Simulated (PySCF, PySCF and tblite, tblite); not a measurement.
# Pd(C2H4)2(CO)2 (C6H8O2Pd): a path driven as spin, and NMR exchange

Aim: the barrier and rate of spin in Pd(C2H4)2(CO)2 (C6H8O2Pd) (`[O+]#[C-]->[Pd]12(<-[C-]#[O+])(<-[CH2]=[CH2]->1)<-[CH2]=[CH2]->2`), and what it does to NMR lines.

Computed with tblite 0.8.0 (tight binding) and PySCF 2.14.0 (DFT, with response routines of our own); each step states its level. Atoms count from 0 throughout.

## Step 1: The starting structure

17 atoms, charge 0, multiplicity 1; geometry from: force field or distance geometry start.

Bonds of the start (Å): C13–O14 1.15, C15–O16 1.14, C1–C2 1.36, C1–H3 1.08, C1–H4 1.10, C2–H5 1.08, C2–H6 1.10, C7–C8 1.35, C7–H10 1.07, C7–H9 1.08, C8–H11 1.09, C8–H12 1.08, Pd0–C1 2.21, Pd0–C13 2.02, Pd0–C15 2.00, Pd0–C2 2.23, Pd0–C7 2.68, Pd0–C8 2.53.

## Step 2: GFN2-xTB relaxation, start minimum

Job settings and geometry (Å):

```
{"job": {"xc": "GFN2-xTB", "basis": "xTB", "kind": "relax"}, "charge": 0, "multiplicity": 1}
Pd    -0.553400    -0.089300    -0.330700
C     -0.374000    -0.599200     1.807700
C     -0.530000     0.751800     1.732600
H     -1.212700    -1.235800     2.068500
H      0.618000    -1.025200     2.000400
H      0.302900     1.426900     1.838400
H     -1.521400     1.195900     1.901800
C      1.967300     0.672600    -0.833600
C      1.739000    -0.571000    -1.293600
H      1.812200     1.536000    -1.464500
H      2.415800     0.835500     0.128000
H      2.004900    -1.447400    -0.711200
H      1.409000    -0.733700    -2.310500
C     -1.506800     1.416500    -1.272200
O     -2.588300     1.806200    -1.320100
C     -1.470500    -1.744900    -0.979500
O     -2.519000    -2.182700    -0.971400
```

Run with:

```sh
OMP_NUM_THREADS=1 python ens_run.py task.json out
```

This one command runs the whole study; its stages follow in the order run.

The program printed:

```text
step      E/eV     max force
  0    -802.87817    1.022
  1    -802.86987    2.112
  2    -802.89484    0.379
  3    -802.89585    0.298
  4    -802.89712    0.142
  5    -802.89721    0.157
  6    -802.89760    0.049
  7    -802.89775    0.033
  8    -802.89782    0.024
  9    -802.89786    0.018
 10    -802.89790    0.015
 11    -802.89792    0.015
 12    -802.89794    0.010
 13    -802.89796    0.009
 14    -802.89797    0.009
 15    -802.89798    0.008
 16    -802.89799    0.008
 17    -802.89800    0.007
 18    -802.89801    0.007
 19    -802.89802    0.007
 20    -802.89802    0.007
 21    -802.89803    0.008
 22    -802.89805    0.011
 23    -802.89806    0.012
 24    -802.89807    0.010
 25    -802.89808    0.009
 26    -802.89810    0.008
 27    -802.89811    0.008
 28    -802.89811    0.008
 29    -802.89812    0.008
 30    -802.89813    0.009
 31    -802.89815    0.015
 32    -802.89817    0.019
 33    -802.89820    0.017
 34    -802.89822    0.011
 35    -802.89824    0.012
 36    -802.89827    0.021
 37    -802.89831    0.027
 38    -802.89835    0.023
 39    -802.89838    0.014
 40    -802.89841    0.010
 41    -802.89843    0.013
 42    -802.89845    0.017
 43    -802.89846    0.012
 44    -802.89848    0.008
 45    -802.89849    0.008
 46    -802.89850    0.011
 47    -802.89851    0.009
 48    -802.89852    0.007
 49    -802.89853    0.007
 50    -802.89854    0.009
 51    -802.89855    0.012
 52    -802.89857    0.011
 53    -802.89860    0.011
 54    -802.89863    0.010
 55    -802.89865    0.010
 56    -802.89866    0.011
 57    -802.89868    0.011
 58    -802.89871    0.011
 59    -802.89874    0.014
 60    -802.89877    0.015
 61    -802.89880    0.014
 62    -802.89883    0.012
 63    -802.89885    0.012
 64    -802.89888    0.011
 65    -802.89889    0.018
 66    -802.89890    0.028
 67    -802.89892    0.010
 68    -802.89894    0.015
 69    -802.89895    0.014
 70    -802.89895    0.025
 71    -802.89896    0.006
 72    -802.89897    0.010
 73    -802.89898    0.013
 74    -802.89899    0.013
 75    -802.89900    0.008
 76    -802.89901    0.013
 77    -802.89904    0.025
 78    -802.89907    0.025
 79    -802.89910    0.017
 80    -802.89912    0.012
 81    -802.89915    0.018
 82    -802.89919    0.035
 83    -802.89923    0.031
 84    -802.89926    0.016
 85    -802.89927    0.010
 86    -802.89928    0.016
 87    -802.89930    0.024
 88    -802.89933    0.024
 89    -802.89935    0.016
 90    -802.89936    0.010
 91    -802.89938    0.018
 92    -802.89940    0.026
 93    -802.89942    0.023
 94    -802.89944    0.011
 95    -802.89945    0.011
 96    -802.89947    0.021
 97    -802.89948    0.029
 98    -802.89950    0.021
 99    -802.89951    0.004
100    -802.89951    0.004
101    -802.89951    0.005
102    -802.89951    0.007
103    -802.89951    0.005
104    -802.89952    0.003
```

The energy fell by 0.021 eV, and the atoms moved 0.13 Å (root mean square).

## Step 3: Relaxed scan, spin

Job settings and geometry (Å):

```
{"job": {"xc": "GFN2-xTB", "basis": "xTB", "coordinate": [["t", [[7, 8], 0, [1, 2], 1], 0.3333333333333333], ["t", [13, 0, [1, 2], 1], 0.3333333333333333], ["t", [15, 0, [1, 2], 1], 0.3333333333333333]], "kind": "drive"}, "charge": 0, "multiplicity": 1}
Pd    -0.549783    -0.125699    -0.327256
C     -0.403710    -0.562963     1.841795
C     -0.548273     0.794530     1.701866
H     -1.262438    -1.178585     2.107938
H      0.574408    -0.994588     2.044708
H      0.308514     1.456008     1.802493
H     -1.526005     1.254180     1.846599
C      1.996596     0.636083    -0.775862
C      1.705691    -0.517156    -1.386439
H      1.881786     1.586969    -1.282495
H      2.471375     0.654990     0.197939
H      1.948104    -1.473684    -0.928535
H      1.365768    -0.533015    -2.419611
C     -1.486325     1.369910    -1.305207
O     -2.564146     1.743406    -1.322411
C     -1.442805    -1.809100    -0.934463
O     -2.475749    -2.289254    -0.870969
```

The program printed:

```text
point  coordinate     E/eV
  0     48.300     -802.88522
  1     63.300     -802.86282
  2     78.300     -802.84248
  3     93.300     -802.81695
  4    108.400     -802.79150
  5    123.800     -802.81664
  6    138.900     -802.87868
  7    153.600     -802.90362
  8    168.400     -802.89974
  9    183.400     -802.88881
 10    198.600     -802.88751
 11    213.500     -802.89506
```

The highest point is number 4, 2.2 kcal/mol above the first.

## Step 4: Nudged elastic band, leg 1

Changed since step 3:

```diff
@@ -1,2 +1,2 @@
-{"job": {"xc": "GFN2-xTB", "basis": "xTB", "coordinate": [["t", [[7, 8], 0, [1, 2], 1], 0.3333333333333333], ["t", [13, 0, [1, 2], 1], 0.3333333333333333], ["t", [15, 0, [1, 2], 1], 0.3333333333333333]], "kind": "drive"}, "charge": 0, "multiplicity": 1}
+{"job": {"xc": "GFN2-xTB", "basis": "xTB", "kind": "neb"}, "charge": 0, "multiplicity": 1}
 Pd    -0.549783    -0.125699    -0.327256
```

The program printed:

```text
image   E - E0 / eV
  0       0.0000
  1       0.0459
  2       0.0586
  3       0.1022
  4       0.0798
  5       0.0207
  6      -0.0095
```

The highest point is number 3, 2.4 kcal/mol above the first.

## Step 5: Saddle search, leg 1

Job settings and geometry (Å):

```
{"job": {"xc": "GFN2-xTB", "basis": "xTB", "kind": "saddle"}, "charge": 0, "multiplicity": 1}
Pd    -0.313482     0.060965    -0.326576
C      0.018787    -0.204503     1.915950
C     -1.211010     0.352003     1.747880
H      0.130738    -1.273541     2.079932
H      0.874574     0.421344     2.161759
H     -1.357545     1.423948     1.867807
H     -2.107752    -0.264486     1.772180
C      2.091132     0.339604    -0.922582
C      1.657872    -0.829217    -1.425557
H      2.094583     1.242290    -1.525436
H      2.606925     0.384850     0.031822
H      1.807125    -1.762368    -0.886066
H      1.306483    -0.900571    -2.451962
C     -1.086118     1.752279    -1.201968
O     -2.158536     2.135303    -1.141040
C     -1.618668    -1.414497    -0.963421
O     -2.735109    -1.463403    -0.732722
```

The program printed:

```text
step      E/eV     max force
  0    -802.79734   0.0218
  1    -802.79811   0.5564
  2    -802.79927   0.1653
  3    -802.79795   0.0175
  4    -802.79854   0.0450
  5    -802.79829   0.0214
  6    -802.79851   0.0171
  7    -802.79883   0.0238
  8    -802.79915   0.0303
  9    -802.79945   0.0411
 10    -802.79982   0.0412
 11    -802.80008   0.0426
 12    -802.80038   0.0530
 13    -802.80074   0.0379
 14    -802.80105   0.0456
 15    -802.80148   0.0194
 16    -802.80199   0.0582
 17    -802.80174   0.0127
 18    -802.80199   0.0262
 19    -802.80232   0.0231
 20    -802.80279   0.0465
 21    -802.80249   0.0141
 22    -802.80273   0.0075
 23    -802.80321   0.0263
 24    -802.80288   0.0183
 25    -802.80308   0.0166
 26    -802.80325   0.0073
 27    -802.80349   0.0282
 28    -802.80341   0.0073
 29    -802.80368   0.0073
 30    -802.80395   0.0073
 31    -802.80423   0.0064
 32    -802.80461   0.0075
 33    -802.80498   0.0075
 34    -802.80527   0.0075
 35    -802.80578   0.0079
 36    -802.80628   0.0116
 37    -802.80674   0.0285
 38    -802.80723   0.0088
 39    -802.80789   0.1024
 40    -802.80738   0.0173
 41    -802.80762   0.0055
 42    -802.80795   0.0139
 43    -802.80826   0.0149
 44    -802.80857   0.0065
 45    -802.80895   0.0175
 46    -802.80939   0.0086
 47    -802.81003   0.0266
 48    -802.80953   0.0109
 49    -802.80966   0.0177
 50    -802.80979   0.0226
 51    -802.80994   0.0164
 52    -802.81012   0.0254
 53    -802.81030   0.0352
 54    -802.81054   0.0252
 55    -802.81081   0.1166
 56    -802.81062   0.0142
 57    -802.81083   0.0046
 58    -802.81102   0.0132
 59    -802.81126   0.0151
 60    -802.81151   0.0051
 61    -802.81182   0.0051
 62    -802.81218   0.0161
 63    -802.81247   0.0674
 64    -802.81231   0.0112
 65    -802.81247   0.0101
 66    -802.81267   0.0151
 67    -802.81282   0.0413
 68    -802.81271   0.0110
 69    -802.81280   0.0024
lowest wavenumbers (cm-1): -70.8 22.6 41.8 47.7 69.1 79.5
```

Point group C1; 1 imaginary mode, 71i cm⁻¹, carried by C1, C15, C13, C2. It was not shown to link both ends.

## Step 6: Saddle search, leg 1

Job settings and geometry (Å):

```
{"job": {"xc": "GFN2-xTB", "basis": "xTB", "kind": "saddle"}, "charge": 0, "multiplicity": 1}
Pd    -0.309782     0.058444    -0.331218
C      0.040137    -0.167497     1.924342
C     -1.216119     0.321322     1.748351
H      0.204613    -1.230993     2.086796
H      0.864023     0.500150     2.167784
H     -1.417289     1.385883     1.859718
H     -2.079972    -0.340224     1.774588
C      2.083243     0.321970    -0.929512
C      1.646685    -0.850159    -1.423581
H      2.085913     1.219167    -1.540088
H      2.604645     0.374888     0.021405
H      1.799143    -1.779284    -0.878309
H      1.294335    -0.928775    -2.449325
C     -1.040122     1.798388    -1.168849
O     -2.131104     2.131760    -1.159094
C     -1.662515    -1.358873    -0.987981
O     -2.765834    -1.456168    -0.715027
```

The program printed:

```text
step      E/eV     max force
  0    -802.79150   0.0401
  1    -802.79419   0.6230
  2    -802.79474   0.0741
  3    -802.79666   0.1473
  4    -802.79565   0.0551
  5    -802.79594   0.1580
  6    -802.79594   0.0300
  7    -802.79631   0.0220
  8    -802.79688   0.0524
  9    -802.79661   0.0129
 10    -802.79683   0.0172
 11    -802.79714   0.0136
 12    -802.79756   0.0258
 13    -802.79798   0.0145
 14    -802.79853   0.0230
 15    -802.79916   0.0116
 16    -802.80015   0.0373
 17    -802.79956   0.0128
 18    -802.79993   0.0082
 19    -802.80052   0.0514
 20    -802.80005   0.0122
 21    -802.80026   0.0073
 22    -802.80057   0.0100
 23    -802.80089   0.0171
 24    -802.80115   0.0241
 25    -802.80141   0.0200
 26    -802.80178   0.0122
 27    -802.80228   0.0392
 28    -802.80199   0.0073
 29    -802.80227   0.0132
 30    -802.80251   0.0242
 31    -802.80280   0.0073
 32    -802.80304   0.0073
 33    -802.80340   0.0075
 34    -802.80378   0.0075
 35    -802.80411   0.0086
 36    -802.80462   0.0284
 37    -802.80426   0.0070
 38    -802.80456   0.0064
 39    -802.80495   0.0185
 40    -802.80536   0.0334
 41    -802.80555   0.0295
 42    -802.80610   0.0234
 43    -802.80683   0.0655
 44    -802.80639   0.0134
 45    -802.80679   0.0373
 46    -802.80655   0.0063
 47    -802.80676   0.0099
 48    -802.80697   0.0149
 49    -802.80717   0.0099
 50    -802.80744   0.0066
 51    -802.80768   0.0139
 52    -802.80792   0.0354
 53    -802.80778   0.0099
 54    -802.80792   0.0127
 55    -802.80805   0.0156
 56    -802.80819   0.0116
 57    -802.80842   0.0154
 58    -802.80869   0.0145
 59    -802.80910   0.0443
 60    -802.80882   0.0182
 61    -802.80899   0.0055
 62    -802.80923   0.0055
 63    -802.80946   0.0055
 64    -802.80968   0.0055
 65    -802.80999   0.0059
 66    -802.81024   0.0054
 67    -802.81061   0.0081
 68    -802.81083   0.0154
 69    -802.81110   0.0342
 70    -802.81092   0.0114
lowest wavenumbers (cm-1): -70.0 27.1 41.7 50.4 66.4 79.5
```

The run did not converge, so its numbers are no properties of the molecule.

Point group C1; 1 imaginary mode, 70i cm⁻¹, carried by C1, C15, C13, C2.

## Step 7: Nudged elastic band, leg 2

Job settings and geometry (Å):

```
{"job": {"xc": "GFN2-xTB", "basis": "xTB", "kind": "neb"}, "charge": 0, "multiplicity": 1}
Pd    -0.329416    -0.157262    -0.303345
C      0.058966     0.559251     1.806852
C     -1.218376     0.073108     1.730125
H      0.850600    -0.055626     2.230043
H      0.244616     1.630287     1.785228
H     -2.064371     0.751685     1.630843
H     -1.446703    -0.932613     2.083307
C      2.053467    -0.166282    -0.631397
C      1.451354    -0.765557    -1.685118
H      2.344246     0.878590    -0.676491
H      2.469593    -0.758787     0.179238
H      1.373472    -1.850609    -1.737856
H      1.252228    -0.212968    -2.600715
C     -0.627432     1.810815    -1.092987
O     -1.708615     2.173790    -1.018925
C     -1.878187    -1.235358    -0.976637
O     -2.875389    -1.724040    -0.722278
```

The program printed:

```text
image   E - E0 / eV
  0       0.0000
  1       0.0131
  2       0.0230
  3       0.0292
  4       0.0247
  5       0.0140
  6       0.0095
```

The highest point is number 3, 0.7 kcal/mol above the first.

## Step 8: Saddle search, leg 2

Job settings and geometry (Å):

```
{"job": {"xc": "GFN2-xTB", "basis": "xTB", "kind": "saddle"}, "charge": 0, "multiplicity": 1}
Pd    -0.424134    -0.030630    -0.350793
C     -0.108368     0.766478     1.772827
C     -1.015083    -0.254202     1.814333
H      0.921790     0.599715     2.070811
H     -0.445253     1.801886     1.774999
H     -2.081654    -0.034822     1.849008
H     -0.713147    -1.256335     2.119449
C      2.073986    -0.268727    -0.624597
C      1.446168    -0.915351    -1.622943
H      2.417927     0.752209    -0.748886
H      2.419433    -0.802041     0.255337
H      1.267259    -1.987103    -1.569695
H      1.272238    -0.431752    -2.581116
C     -0.473659     1.898337    -1.140167
O     -1.454054     2.479600    -1.064144
C     -2.009305    -1.008306    -1.066772
O     -3.094144    -1.308957    -0.887653
```

The program printed:

```text
step      E/eV     max force
  0    -802.87985   0.0552
  1    -802.88558   0.6556
  2    -802.88425   0.0483
  3    -802.88659   0.2583
  4    -802.88614   0.0493
  5    -802.88726   0.0782
  6    -802.88824   0.0685
  7    -802.88908   0.1066
  8    -802.88965   0.1238
  9    -802.89014   0.0988
 10    -802.89046   0.2149
 11    -802.89043   0.0726
 12    -802.89070   0.0817
 13    -802.89087   0.0894
 14    -802.89101   0.0550
 15    -802.89107   0.1086
 16    -802.89110   0.0305
 17    -802.89114   0.0392
 18    -802.89116   0.0181
 19    -802.89116   0.0062
 20    -802.89116   0.0071
 21    -802.89116   0.0000
lowest wavenumbers (cm-1): -42.2 30.9 47.2 53.7 69.7 85.0
```

Point group C1; 1 imaginary mode, 42i cm⁻¹, carried by C2, H5, H6, Pd0. It was not shown to link both ends.

## Step 9: Saddle search, leg 2

Job settings and geometry (Å):

```
{"job": {"xc": "GFN2-xTB", "basis": "xTB", "kind": "saddle"}, "charge": 0, "multiplicity": 1}
Pd    -0.473871     0.043466    -0.342432
C     -0.158101     0.805306     1.763233
C     -0.935829    -0.320721     1.814956
H      0.896667     0.759547     2.019560
H     -0.620867     1.788486     1.827126
H     -2.018964    -0.236692     1.904954
H     -0.502955    -1.279686     2.093846
C      2.088937    -0.323442    -0.611370
C      1.450635    -0.954871    -1.606202
H      2.458017     0.689107    -0.736466
H      2.380634    -0.849492     0.292170
H      1.210052    -2.013808    -1.539431
H      1.295865    -0.471035    -2.567718
C     -0.545841     1.903770    -1.210703
O     -1.404302     2.647492    -1.095276
C     -1.997336    -1.025336    -1.063354
O     -3.122742    -1.162089    -0.942893
```

The program printed:

```text
step      E/eV     max force
  0    -802.88751   0.0291
  1    -802.89053   0.2634
  2    -802.88993   0.0867
  3    -802.88880   0.0229
  4    -802.88990   0.0237
  5    -802.89056   0.0378
  6    -802.89103   0.0294
  7    -802.89138   0.0592
  8    -802.89121   0.0168
  9    -802.89138   0.0233
 10    -802.89151   0.0312
 11    -802.89160   0.0202
 12    -802.89164   0.0478
 13    -802.89163   0.0122
 14    -802.89165   0.0182
 15    -802.89164   0.0216
 16    -802.89162   0.0145
 17    -802.89152   0.0292
 18    -802.89139   0.0241
 19    -802.89121   0.0964
 20    -802.89136   0.0271
 21    -802.89131   0.0014
lowest wavenumbers (cm-1): -39.5 31.9 47.3 53.0 69.7 84.0
```

Point group C1; 1 imaginary mode, 40i cm⁻¹, carried by C2, H5, H6, Pd0. It was not shown to link both ends.

## Step 10: Shieldings, start: PBE0/def2-TZVP+pcSseg-1

Job settings and geometry (Å):

```
{"job": {"kind": "nmr", "xc": "PBE0", "basis": {"default": "pcSseg-1", "Pd": "def2-TZVP"}, "pop": false}, "charge": 0, "multiplicity": 1}
Pd    -0.549783    -0.125699    -0.327256
C     -0.403710    -0.562963     1.841795
C     -0.548273     0.794530     1.701866
H     -1.262438    -1.178585     2.107938
H      0.574408    -0.994588     2.044708
H      0.308514     1.456008     1.802493
H     -1.526005     1.254180     1.846599
C      1.996596     0.636083    -0.775862
C      1.705691    -0.517156    -1.386439
H      1.881786     1.586969    -1.282495
H      2.471375     0.654990     0.197939
H      1.948104    -1.473684    -0.928535
H      1.365768    -0.533015    -2.419611
C     -1.486325     1.369910    -1.305207
O     -2.564146     1.743406    -1.322411
C     -1.442805    -1.809100    -0.934463
O     -2.475749    -2.289254    -0.870969
```

The program printed:

```text
coarse grid: 69392 points
cycle   1  E = -509.2773432223  dE = -6.749e+00  |g| = 3.296e+00  |ddm| = 6.017e+00
cycle   2  E = -490.2457223884  dE =  1.903e+01  |g| = 6.813e+00  |ddm| = 1.253e+01
cycle   3  E = -510.0625226526  dE = -1.982e+01  |g| = 2.331e+00  |ddm| = 1.239e+01
cycle   4  E = -510.7332352457  dE = -6.707e-01  |g| = 1.716e+00  |ddm| = 1.589e+00
cycle   5  E = -511.2038968065  dE = -4.707e-01  |g| = 6.503e-01  |ddm| = 1.416e+00
cycle   6  E = -511.2770221370  dE = -7.313e-02  |g| = 3.006e-01  |ddm| = 6.290e-01
cycle   7  E = -511.2946576401  dE = -1.764e-02  |g| = 5.835e-02  |ddm| = 2.676e-01
cycle   8  E = -511.2954436117  dE = -7.860e-04  |g| = 2.123e-02  |ddm| = 6.403e-02
cycle   9  E = -511.2955339038  dE = -9.029e-05  |g| = 6.584e-03  |ddm| = 1.638e-02
cycle  10  E = -511.2955417256  dE = -7.822e-06  |g| = 2.470e-03  |ddm| = 5.514e-03
final grid: 147048 points
cycle  11  E = -511.2955990075  dE =  3.594e-06  |g| = 5.020e-03  |ddm| = 4.738e-03
cycle  12  E = -511.2955805107  dE =  1.850e-05  |g| = 1.110e-02  |ddm| = 8.738e-03
cycle  13  E = -511.2956034765  dE = -2.297e-05  |g| = 1.673e-03  |ddm| = 6.092e-03
cycle  14  E = -511.2956039561  dE = -4.796e-07  |g| = 2.913e-04  |ddm| = 1.045e-03
cycle  15  E = -511.2956039727  dE = -1.666e-08  |g| = 4.832e-05  |ddm| = 2.046e-04
cycle  16  E = -511.2956039733  dE = -5.443e-10  |g| = 7.604e-06  |ddm| = 3.994e-05
converged SCF energy = -511.2956039733

GIAO shielding tensors (ppm)
atom      isotropic    diamagn.    paramagn.     s11        s22        s33       span
  0 Pd         nan         nan         nan        nan        nan        nan        nan
  1 C      110.886     253.682    -142.796     47.659    110.257    174.743    127.083
  2 C      110.296     253.638    -143.343     48.104    108.431    174.352    126.248
  3 H       27.067      31.123      -4.056     21.065     25.292     34.845     13.780
  4 H       27.897      32.283      -4.386     22.545     25.441     35.704     13.159
  5 H       27.557      32.372      -4.814     21.949     25.620     35.102     13.153
  6 H       27.330      31.172      -3.842     21.427     25.206     35.357     13.930
  7 C       63.465     255.305    -191.840    -47.961     64.780    173.576    221.538
  8 C       75.053     255.282    -180.229    -29.606     82.003    172.762    202.368
  9 H       26.222      30.664      -4.442     21.880     25.514     31.272      9.392
 10 H       26.826      32.227      -5.401     22.318     26.361     31.799      9.480
 11 H       26.142      31.273      -5.131     20.998     25.620     31.807     10.809
 12 H       25.858      29.950      -4.092     20.668     25.242     31.664     10.996
 13 C      -16.571     260.213    -276.784   -143.866   -120.501    214.653    358.519
 14 O     -104.083     403.866    -507.949   -325.467   -277.874    291.093    616.560
 15 C      -20.728     260.581    -281.309   -145.383   -137.265    220.466    365.849
 16 O     -112.857     403.826    -516.683   -322.793   -302.441    286.663    609.456
```

Wall time 35 s (1 thread of Arm Neoverse V2, shared host); peak memory 0.9 GiB.

In short: HOMO -6.43 eV, LUMO -1.32 eV; dipole 2.35 D.

(Part 1 of 2 ends here.)
